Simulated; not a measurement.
# CoSn2: the cost of one run

Method: DFT PBE, scalar-relativistic, plane waves, PAW.

1 further run of the same task is left out (set aside as unsound or not needed).

### 1 Starting point

It takes space group I4/mcm (No. 140, tetragonal). Conventional cell: a = 6.381 Å, b = 6.381 Å, c = 5.482 Å, α = 90.00°, β = 90.00°, γ = 90.00°. Co (site symmetry 422) has 2 Co at 2.74 Å and 8 Sn at 2.75 Å as nearest neighbours. Around Sn (site symmetry m2m) lie 4 Co at 2.75 Å and 3 Sn at 3.00 to 3.13 Å.

As a file:

```
CELL_PARAMETERS angstrom
-3.19027 3.19027 2.74108
3.19027 -3.19027 2.74108
3.19027 3.19027 -2.74108
ATOMIC_POSITIONS crystal
Co 0.25000 0.25000 0.00000
Co 0.75000 0.75000 0.00000
Sn 0.66616 0.16616 0.83232
Sn 0.16616 0.33384 0.50000
Sn 0.33384 0.83384 0.16768
Sn 0.83384 0.66616 0.50000
```

It is the result of an earlier relaxation at this level (volume 18.60 Å³/atom; gap on the mesh: none (metal)).

### 2 Volume × 0.97

input.yaml reads:

```yaml
crystal:
  lattice:
    - [-3.1580422851, 3.1580422851, 2.7133910673]
    - [3.1580422851, -3.1580422851, 2.7133910673]
    - [3.1580422851, 3.1580422851, -2.7133910673]
  atoms:
    - { symbol: Co, position: [0.25, 0.25, 0.0] }
    - { symbol: Co, position: [0.75, 0.75, 0.0] }
    - { symbol: Sn, position: [0.6661601448, 0.1661601448, 0.8323202897] }
    - { symbol: Sn, position: [0.1661601448, 0.3338398552, 0.5] }
    - { symbol: Sn, position: [0.3338398552, 0.8338398552, 0.1676797103] }
    - { symbol: Sn, position: [0.8338398552, 0.6661601448, 0.5] }
basis:
  ecutwfc: 420
kpoints:
  mp_grid: { grid: [8, 8, 8] }
hamiltonian:
  xc: pbe
scf:
  occupations: { method: gaussian, width: 0.1 }
output:
  forces: true
  stress: true
  eigenvalues: true
relax:
  adjacent_minimum: "off"
  f_tol: 0.01
  max_steps: 30
  cell: { stress_tol: 0.1, fix: [volume] }
```

Command:

```sh
$ dft run input.yaml --threads 2 --pin off --max-ram 5120MiB --backend cpu --events-out ev --progress --plain --runs-dir out
```

Q: Estimate wall time and peak memory on 2 threads of an x86-64 CPU, shared host.

About 47 s, with a peak of 0.65 GiB.
